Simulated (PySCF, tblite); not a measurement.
**C₃H₈BCl₃Ge: geometry, infrared bands and NMR shifts**

Aim: predict the infrared bands and NMR shifts of C₃H₈BCl₃Ge (`C[CH](C)[Ge@H]([Cl])[B](Cl)Cl`).

Programs: tblite 0.8.0 and PySCF 2.14.0, with density-fitted response routines of our own. Each step states its level of theory. These are calculated values for one molecule in the gas phase, unless marked as measured. Atoms are numbered from 0 throughout.

**1. The molecule as given**

16 atoms, charge 0, multiplicity 1; geometry from: force field or distance geometry start.

Bonds of the start (Å): C0–C1 1.54, C1–C2 1.51, C1–Ge3 1.96, Ge3–Cl4 2.17, Ge3–B5 2.02, B5–Cl6 1.85, B5–Cl7 1.85, C0–H8 1.11, C0–H9 1.12, C0–H10 1.11, C1–H11 1.11, C2–H12 1.13, C2–H13 1.11, C2–H14 1.11, Ge3–H15 1.53.

**2. Optimising the geometry with GFN2-xTB**

What the job is given:

```
{"job": {"kind": "relax", "xc": "GFN2-xTB", "basis": "xTB"}, "charge": 0, "multiplicity": 1}
C     -1.016700    -0.153100     1.200100
C     -0.570500     0.450600    -0.139300
C     -1.587300     0.189600    -1.225400
Ge     1.161100    -0.302600    -0.658200
Cl     1.004200    -2.464500    -0.828700
B      2.547700     0.162900     0.731900
Cl     2.879200     1.934900     1.131600
Cl     3.427300    -1.162300     1.672100
H     -0.272400     0.061600     1.994400
H     -1.997500     0.299000     1.511700
H     -1.154700    -1.252400     1.113200
H     -0.440500     1.539700    -0.003700
H     -2.574100     0.655900    -0.944200
H     -1.741600    -0.897800    -1.385500
H     -1.256400     0.656000    -2.180400
H      1.584700     0.291600    -2.001100
```

Started as:

```console
$ OMP_NUM_THREADS=1 python probes_run.py task.json out
```

This one command runs all jobs of the session in turn.

**Question.** This job is followed by: GFN2-xTB harmonic vibrations, gas phase; GIAO PBE0/pcSseg-1 NMR shielding, non-relativistic, gas phase. Predict these results of the whole session: strongest single infrared mode (GFN2-xTB); zero-point energy (GFN2-xTB); 13C shifts against TMS (PBE0/pcSseg-1); 1H shifts against TMS (PBE0/pcSseg-1, means over atoms taken as alike); 73Ge shifts against GeMe4 (PBE0/pcSseg-1); 35Cl shifts against HCl (PBE0/pcSseg-1, means over atoms taken as alike); 11B shifts against BF3·OEt2 (PBE0/pcSseg-1).

As calculated:

```
                                                                quantity                       value
                               strongest single infrared mode (GFN2-xTB)       1801 cm⁻¹, 415 km/mol
                                            zero-point energy (GFN2-xTB)               66.7 kcal/mol
                                  13C shifts against TMS (PBE0/pcSseg-1)        31.0, 20.5, 20.2 ppm
  1H shifts against TMS (PBE0/pcSseg-1, means over atoms taken as alike)  5.34, 1.61, 1.36, 1.32 ppm
                               73Ge shifts against GeMe4 (PBE0/pcSseg-1)                     -26 ppm
35Cl shifts against HCl (PBE0/pcSseg-1, means over atoms taken as alike)               386, -108 ppm
                             11B shifts against BF3·OEt2 (PBE0/pcSseg-1)                    71.7 ppm
```

What this shows: The optimisation took 159 steps and gained 0.543 eV; among the close pairs (by a distance rule), B5–Cl7 changed most, from 1.848 to 1.703 Å. No mode is imaginary among the 42: a minimum at this level. The strongest single mode, at 1801 cm⁻¹, moves mainly H15. Unscaled tight-binding wavenumbers are off by several per cent, some by more. Its intensities can rank the bands wrongly. At PBE0/pcSseg-1: The widest tensor belongs to Cl6, Cl7: span 715 ppm, with a paramagnetic part of -583 ppm. Spin-orbit coupling is left out, which matters for shieldings and couplings at and beside the heavy atoms.

Wall-clock with 16 atoms in the input: PBE0/pcSseg-1 NMR shielding in PySCF, 89 s, on one thread of Arm Neoverse N1. The hosts were shared with other jobs, which can slow a run.
